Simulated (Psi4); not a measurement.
# MoSF4 (molybdenum tetrafluoride sulfide): a chain of runs

Wanted: a series of 11 runs (PBE-D4/def2-SVP, PBE0-D4/def2-TZVP, PBE-D4/def2-TZVPP, r2SCAN-D4/def2-TZVPP, B3LYP-D4/def2-TZVPP, PBE0-D4/def2-TZVPP, wB97M-V/def2-TZVPP, MP2/def2-QZVPP) of MoSF4 (molybdenum tetrafluoride sulfide). 

The calculation is run with Psi4 1.11.

## Step 1: The system as given

The species is MoSF4 (6 atoms), meant as a singlet with charge 0. SMILES: `[F][Mo]([F])([F])([F])=[S]`. The shape comes from GFN2-xTB, rattled, which is rough for such elements, and wasn't checked as a minimum. The run starts from this shape.

Bond lengths: F1–Mo2 1.789 Å, Mo2–F3 1.820 Å, Mo2–F4 1.731 Å, Mo2–F5 1.746 Å, Mo2–S6 2.108 Å. Angles: F1–Mo2–F3 88.8°, F1–Mo2–F4 154.6°, F1–Mo2–F5 84.6°, F1–Mo2–S6 102.2°, F3–Mo2–F4 87.4°, F3–Mo2–F5 155.2°, F3–Mo2–S6 102.5°, F4–Mo2–F5 88.5°, F4–Mo2–S6 103.1°, F5–Mo2–S6 102.2°.

## Step 2: A structure relaxation at PBE-D4/def2-SVP (density fitting, core potential) (run 1)

Input file job.py:

```python
import psi4

psi4.set_memory('3300 MB')
psi4.set_num_threads(2)
psi4.core.set_output_file('f4mos.out', False)

molecule = psi4.geometry("""
0 1
F     -0.949301     0.327090    -1.462238
Mo     0.034103    -0.094761    -0.029022
F     -1.434410    -0.887656     0.695924
F      0.990441    -1.149573     0.955169
F      1.387314     0.035783    -1.125139
S      0.121548     1.738156     1.008613
units angstrom
symmetry c1
""")

psi4.set_options(dict(basis='def2-SVP', scf_type='df', geom_maxiter=60, max_force_g_convergence=0.0005))

e_tot = psi4.optimize('pbe-d4')
print('E =', round(e_tot, 9))
print(molecule.to_string(dtype='xyz', units='Angstrom'))
```

Run with:

```sh
python job.py
```

f4mos.out:

```text
gradient() will perform analytic gradient computation.

   => Loading Basis Set <=

    Name: DEF2-SVP
    Role: ORBITAL
    Keyword: BASIS

    !!!  WARNING: ECP capability is in beta. Please check occupations closely.  !!!

   => PBE-D4(BJ,EEQ)ATM: Empirical Dispersion <=

        a1 =       0.385750
        a2 =       4.806885
       alp =      16.000000
        s6 =       1.000000
        s8 =       0.959481
        s9 =       1.000000
        ga =       3.000000
        gc =       2.000000
        wf =       6.000000

         ---------------------------------------------------------
                                   SCF
                              RKS Reference
                        2 Threads,   3147 MiB Core
         ---------------------------------------------------------

  ==> Geometry <==

    Molecular point group: c1
    Full point group: C1

    Geometry (in Angstrom), charge = 0, multiplicity = 1:

       Center              X                  Y                   Z               Mass
    ------------   -----------------  -----------------  -----------------  -----------------
         F           -0.983846184976     0.256731684768    -1.518672029345    18.998403162730
         MO          -0.000442184976    -0.165119315232    -0.085456029345    97.905404820000
         F           -1.468955184976    -0.958014315232     0.639489970655    18.998403162730
         F            0.955895815024    -1.219931315232     0.898734970655    18.998403162730
         F            1.352768815024    -0.034575315232    -1.181573029345    18.998403162730
         S            0.087002815024     1.667797684768     0.952178970655    31.972071174400

  Running in c1 symmetry.

  Rotational constants: A =      0.07418  B =      0.06569  C =      0.06407 [cm^-1]
  Rotational constants: A =   2223.81876  B =   1969.31732  C =   1920.76963 [MHz]
  Nuclear repulsion =  402.279866630055039

  Charge       = 0
  Multiplicity = 1
  Electrons    = 66
  Nalpha       = 33
  Nbeta        = 33

  ==> Algorithm <==

  SCF Algorithm Type is DF.
  DIIS enabled.
  MOM disabled.
  Fractional occupation disabled.
  Guess Type is SAD.
  Energy threshold   = 1.00e-08
  Density threshold  = 1.00e-08
  Integral threshold = 1.00e-12

  ==> Primary Basis <==

  Basis Set: DEF2-SVP
    Blend: DEF2-SVP
    Number of shells: 43
    Number of basis functions: 105
    Number of Cartesian functions: 115
    Spherical Harmonics?: true
    Max angular momentum: 3

  Core potential: DEF2-SVP
    Number of shells: 4
    Number of ECP primitives: 14
    Number of ECP core electrons: 28
    Max angular momentum: 3

  ==> DFT Potential <==

   => LibXC <=

    Version 7.1.2

   => Composite Functional: PBE-D4BJEEQATM <=

    PBE GGA Exchange-Correlation Functional

    Deriv               =              1
    GGA                 =           TRUE
    Meta                =          FALSE

    Exchange Hybrid     =          FALSE
    MP2 Hybrid          =          FALSE

   => Exchange Functionals <=

    1.0000     XC_GGA_X_PBE

   => Correlation Functionals <=

    1.0000     XC_GGA_C_PBE

   => LibXC Density Thresholds  <==

    XC_GGA_C_PBE:  1.00E-12
    XC_GGA_X_PBE:  1.00E-15

   => Molecular Quadrature <=

    Radial Scheme          =       TREUTLER
    Pruning Scheme         =           NONE
    Nuclear Scheme         =       TREUTLER

    Blocking Scheme        =         OCTREE
    BS radius alpha        =              1
    Pruning alpha          =              1
    Radial Points          =             75
    Spherical Points       =            302
    Total Points           =         130498
    Total Blocks           =           1056
    Max Points             =            256
    Max Functions          =            101
    Weights Tolerance      =       1.00E-15

   => Loading Basis Set <=

    Name: (DEF2-SVP AUX)
    Role: JKFIT
    Keyword: DF_BASIS_SCF

  ==> Integral Setup <==

  DFHelper Memory: AOs need 0.063 GiB; user supplied 2.011 GiB.
  SCF_SUBTYPE=INCORE selected. In-core MEM_DF algorithm will be used.
  Using in-core AOs.

  ==> MemDFJK: Density-Fitted J/K Matrices <==

    J tasked:                   Yes
    K tasked:                    No
    wK tasked:                   No
    Memory [MiB]:              2059
    Algorithm:                 Core
    Schwarz Cutoff:           1E-12
    Mask sparsity (%):       1.9592
    Fitting Condition:        1E-10

   => Auxiliary Basis Set <=

  Basis Set: (DEF2-SVP AUX)
    Blend: DEF2-UNIVERSAL-JKFIT
    Number of shells: 187
    Number of basis functions: 691
    Number of Cartesian functions: 911
    Spherical Harmonics?: true
    Max angular momentum: 6

  Cached 100.0% of DFT collocation blocks in 0.294 [GiB].

  Minimum eigenvalue in the overlap matrix is 8.1051305594E-03.
  Reciprocal condition number of the overlap matrix is 2.0196802537E-03.
    Using symmetric orthogonalization.

  ==> Pre-Iterations <==

  SCF Guess: Superposition of Atomic Densities via on-the-fly atomic UHF (no occupation information).

   -------------------------
    Irrep   Nso     Nmo
   -------------------------
     A        105     105
   -------------------------
    Total     105     105
   -------------------------

  ==> Iterations <==

                           Total Energy        Delta E     RMS |[F,P]|

[... 2 lines left out ...]
   @DF-RKS iter   2:  -854.10350364923977    1.01508e+01   3.87297e-02 DIIS/ADIIS
[... 3 lines left out ...]
   @DF-RKS iter   6:  -864.97975694014201   -1.56640e-03   3.09997e-03 DIIS/ADIIS
[... 3 lines left out ...]
   @DF-RKS iter  10:  -865.03703059818099   -4.44780e-05   1.77735e-05 DIIS
[... 3 lines left out ...]
   @DF-RKS iter  14:  -865.03703212530979   -2.87332e-09   8.15771e-08 DIIS
[... 28 lines left out ...]
    Final Occupation by Irrep:
[... 11 lines left out ...]
    Two-Electron Energy =                 831.4283413965292766
[... 3 lines left out ...]
    Total Energy =                       -865.0370321253425345
[... 97 lines left out ...]
    Weights Tolerance      =       1.00E-15
[... 58 lines left out ...]
	  Convergence Criteria              o    5.00e-04 *             o             o             o~
[... 144 lines left out ...]
   @DF-RKS iter   0:  -864.92756186712688   -8.64928e+02   3.80332e-03
[... 3 lines left out ...]
   @DF-RKS iter   4:  -865.05567883834692   -2.56120e-04   1.03130e-03 DIIS/ADIIS
[... 3 lines left out ...]
   @DF-RKS iter   8:  -865.06045698799369   -4.19998e-05   7.12237e-06 DIIS
[... 3 lines left out ...]
   @DF-RKS iter  12:  -865.06045721847806   -7.50902e-10   2.12011e-07 DIIS
[... 9 lines left out ...]
    Final Occupation by Irrep:
[... 11 lines left out ...]
    Two-Electron Energy =                 815.4764103681877714
[... 3 lines left out ...]
    Total Energy =                       -865.0604572186741734
[... 60 lines left out ...]
    Weights Tolerance      =       1.00E-15
[... 58 lines left out ...]
	  Convergence Criteria              o    5.00e-04 *             o             o             o
[... 112 lines left out ...]
   @DF-RKS iter   1:  -865.06088704364322    2.62455e-02   2.84526e-04 DIIS/ADIIS
[... 3 lines left out ...]
   @DF-RKS iter   5:  -865.06136921518214   -2.30907e-05   9.68168e-06 DIIS
[... 3 lines left out ...]
   @DF-RKS iter   9:  -865.06136969204556   -4.30873e-11   1.10401e-07 DIIS
[... 9 lines left out ...]
    Final Occupation by Irrep:
[... 11 lines left out ...]
    Two-Electron Energy =                 818.1544641807884091
[... 3 lines left out ...]
    Total Energy =                       -865.0613696921011524
[... 60 lines left out ...]
    Weights Tolerance      =       1.00E-15
[... 58 lines left out ...]
	  Convergence Criteria              o    5.00e-04 *             o             o             o
[... 112 lines left out ...]
   @DF-RKS iter   1:  -865.06141600576223    6.02446e-03   2.41738e-04 DIIS/ADIIS
[... 3 lines left out ...]
   @DF-RKS iter   5:  -865.06179464490890   -4.20355e-06   9.00416e-06 DIIS
[... 3 lines left out ...]
   @DF-RKS iter   9:  -865.06179515983843   -3.05818e-11   1.69947e-08 DIIS
[... 14 lines left out ...]
  @DF-RKS Final Energy:  -865.06179515983990
[... 6 lines left out ...]
    DFT Exchange-Correlation Energy =     -74.7389168551486307
[... 17 lines left out ...]
 Dipole X            :         -0.6351419            0.6313233           -0.0038187
[... 95 lines left out ...]
	                                 ==> Convergence Check <==
[... 81 lines left out ...]
    Weights Tolerance      =       1.00E-15
[... 40 lines left out ...]
   @DF-RKS iter   2:  -865.04909303059287    1.26587e-02   1.44553e-03 DIIS/ADIIS
[... 3 lines left out ...]
   @DF-RKS iter   6:  -865.06210534033232   -4.86759e-07   5.36451e-06 DIIS
[... 3 lines left out ...]
   @DF-RKS iter  10:  -865.06210548440936   -3.41061e-12   7.84790e-09 DIIS
[... 17 lines left out ...]
    Nuclear Repulsion Energy =            389.0934413469137212
[... 3 lines left out ...]
    Empirical Dispersion Energy =          -0.0061783734821283
[... 17 lines left out ...]
 Dipole Y            :        -10.3520485           10.6966883            0.3446398
[... 96 lines left out ...]
	Measures of convergence in internal coordinates in au.
[... 110 lines left out ...]
                           Total Energy        Delta E     RMS |[F,P]|
[... 4 lines left out ...]
   @DF-RKS iter   3:  -865.06218603522643   -2.84851e-04   4.08083e-05 DIIS
[... 3 lines left out ...]
   @DF-RKS iter   7:  -865.06219424089352   -7.51675e-09   5.89075e-08 DIIS
[... 28 lines left out ...]
    Final Occupation by Irrep:
[... 4 lines left out ...]

  @DF-RKS Final Energy:  -865.06219424091148

   => Energetics <=

    Nuclear Repulsion Energy =            388.9952502443379103
    One-Electron Energy =               -1997.5074801726730129
    Two-Electron Energy =                 818.1927594770636460
    DFT Exchange-Correlation Energy =     -74.7365481812293524
    Empirical Dispersion Energy =          -0.0061756084106235
    VV10 Nonlocal Energy =                  0.0000000000000000
    Total Energy =                       -865.0621942409114808

Computation Completed

Properties will be evaluated at   0.000000,   0.000000,   0.000000 [a0]

Properties computed using the SCF density matrix

 Multipole Moments:

 ------------------------------------------------------------------------------------
     Multipole            Electronic (a.u.)      Nuclear  (a.u.)        Total (a.u.)
 ------------------------------------------------------------------------------------

 L = 1.  Multiply by 2.5417464519 to convert [e a0] to [Debye]
 Dipole X            :         -0.5475688            0.5612327            0.0136639
 Dipole Y            :        -10.2672962           10.6163917            0.3490955
 Dipole Z            :         -5.6843779            5.9080695            0.2236916
 Magnitude           :                                                    0.4148401

 ------------------------------------------------------------------------------------

	total time  =          2 seconds =       0.03 minutes

         ------------------------------------------------------------
                                   SCF GRAD
         ------------------------------------------------------------

  ==> Geometry <==

    Molecular point group: c1
    Full point group: C1

    Geometry (in Angstrom), charge = 0, multiplicity = 1:

       Center              X                  Y                   Z               Mass
    ------------   -----------------  -----------------  -----------------  -----------------
         F           -1.048668062504     0.220225249627    -1.565518964494    18.998403162730
         MO          -0.006962520923    -0.128972524194    -0.070887177825    97.905404820000
         F           -1.496628040388    -0.999426543299     0.608391307062    18.998403162730
         F            1.010090619783    -1.314204055014     0.928227160277    18.998403162730
         F            1.430112003858    -0.082949794177    -1.243388467237    18.998403162730
         S            0.083769259224     1.688172759494     0.973089805686    31.972071174400

  Nuclear repulsion =  388.995250244337910

   => Molecular Quadrature <=

    Radial Scheme          =       TREUTLER
    Pruning Scheme         =           NONE
    Nuclear Scheme         =       TREUTLER

    Blocking Scheme        =         OCTREE
    BS radius alpha        =              1
    Pruning alpha          =              1
    Radial Points          =             75
    Spherical Points       =            302
    Total Points           =         130606
    Total Blocks           =           1056
    Max Points             =            256
    Max Functions          =            101
    Weights Tolerance      =       1.00E-15

  -Total Gradient:
     Atom            X                  Y                   Z
    ------   -----------------  -----------------  -----------------
       1        0.000433845596    -0.000191857996    -0.000662848211
       2       -0.000318791598    -0.000260956311     0.001736852725
       3       -0.000575243560     0.000230519859    -0.000232414869
       4        0.000620629566     0.000053624079    -0.000257754827
       5       -0.000267220302    -0.000030155096    -0.000665408691
       6        0.000003251460     0.000142394375     0.000089507057

	total time  =          1 seconds =       0.02 minutes

    			-----------------------------------------

    			 OPTKING 3.0: for geometry optimizations

    			        with contributions from

    			-----------------------------------------

	                            ===> Fragment 1 <==

	 Z (Atomic Numbers)          Masses                          Geom
	       9.000000            18.998403         -1.98169543  0.41616541 -2.95840209
	      42.000000            97.905405         -0.01315726 -0.24372275 -0.13395735
	       9.000000            18.998403         -2.82821711 -1.88864245  1.14969295
	       9.000000            18.998403          1.90879463 -2.48348574  1.75409512
	       9.000000            18.998403          2.70252002 -0.15675239 -2.34966367
	      16.000000            31.972071          0.15830096  3.19018417  1.83887323

	 - Coordinate -           - BOHR/RAD -       - ANG/DEG -
	 R(1,2)           =         3.505436           1.854997
	 R(2,3)           =         3.504009           1.854242
	 R(2,4)           =         3.503595           1.854023
[... 41 lines of this table left out ...]
	 O(6,2,4,5)       =         1.206087          69.103701

	        --- Internal Coordinate Step in ANG or DEG, aJ/ANG or AJ/DEG ---
	-------------------------------------------------------------------------------
	           Coordinate      Previous         Force          Change          New
	           ----------      --------        ------          ------        ------
	               R(1,2)       1.85500       -0.00204       -0.00012       1.85488
	               R(2,3)       1.85424       -0.00206       -0.00005       1.85419
	               R(2,4)       1.85402       -0.00140       -0.00070       1.85332
[... 41 lines of this table left out ...]
	           O(6,2,4,5)      69.10370        0.00000        0.01382      69.11752
	-------------------------------------------------------------------------------

	                                 ==> Convergence Check <==

	Measures of convergence in internal coordinates in au.

	Criteria marked as inactive (o), active & met (*), and active & unmet ( ).

	----------------------------------------------------------------------------------------------
	   Step    Total Energy     Delta E     Max Force     RMS Force      Max Disp      RMS Disp
	----------------------------------------------------------------------------------------------
	  Convergence Criteria              o    5.00e-04 *             o             o             o
	----------------------------------------------------------------------------------------------
	     6    -865.06219424   -8.88e-05 o    3.73e-04 *    1.58e-04 o    7.61e-03 o    3.01e-03 o  ~
	----------------------------------------------------------------------------------------------

Next Geometry in Ang
	Fragment 1 (Ang)

	    F  -1.0506776009   0.2216507381  -1.5649030139
	   Mo  -0.0065192996  -0.1285935588  -0.0723767642
	    F  -1.4938229313  -1.0014306027   0.6088761176
	    F   1.0069728593  -1.3140779222   0.9287528919
	    F   1.4315946908  -0.0831690583  -1.2424148782
	    S   0.0841655407   1.6884654963   0.9719793104

    Final optimized geometry and variables:
    Molecular point group: c1
    Full point group: C1

    Geometry (in Angstrom), charge = 0, multiplicity = 1:

    F           -1.048668062504     0.220225249627    -1.565518964494
    MO          -0.006962520923    -0.128972524194    -0.070887177825
    F           -1.496628040388    -0.999426543299     0.608391307062
    F            1.010090619783    -1.314204055014     0.928227160277
    F            1.430112003858    -0.082949794177    -1.243388467237
    S            0.083769259224     1.688172759494     0.973089805686

[set-up sections that repeat, and orbital energies of the middle runs, are left out above]
```

On the terminal:

```text
Some dependencies such as QCElemental have not yet finished migration to pydantic v2. If issues are encountered please downgrade pydantic or upgrade QCElemental as appropriate
	Previous geometry is closer to target in internal coordinates, so using that one.

	Best geometry has RMS(Delta(q)) = 1.60e-04

Optimizer: Optimization complete!
E = -865.062194241
6
0 1 F4MoS
F                    -1.048668062504     0.220225249627    -1.565518964494
Mo                   -0.006962520923    -0.128972524194    -0.070887177825
F                    -1.496628040388    -0.999426543299     0.608391307062
F                     1.010090619783    -1.314204055014     0.928227160277
F                     1.430112003858    -0.082949794177    -1.243388467237
S                     0.083769259224     1.688172759494     0.973089805686
```

It took 28 s on 2 threads of Intel Xeon 6975P-C (Granite Rapids), shared host; peak memory 0.72 GiB.

Steps, from the record of the run:

| step | energy from the first frame kept (eV) | largest force (eV/Å) |
| --- | --- | --- |
| 0 | 0.0000 | 5.5893 |
| 1 | -0.6374 | 0.7689 |
| 2 | -0.6623 | 0.4466 |
| 3 | -0.6738 | 0.3139 |
| 4 | -0.6823 | 0.1217 |
| 5 | -0.6847 | 0.0918 |

After the run. Bond lengths: F1–Mo2 1.855 Å, Mo2–F3 1.854 Å, Mo2–F4 1.854 Å, Mo2–F5 1.855 Å, Mo2–S6 2.098 Å. Angles: F1–Mo2–F3 86.1°, F1–Mo2–F4 149.6°, F1–Mo2–F5 85.5°, F1–Mo2–S6 105.2°, F3–Mo2–F4 86.7°, F3–Mo2–F5 149.9°, F3–Mo2–S6 105.0°, F4–Mo2–F5 86.1°, F4–Mo2–S6 105.2°, F5–Mo2–S6 105.0°.

(Continued in part 2 of 3.)
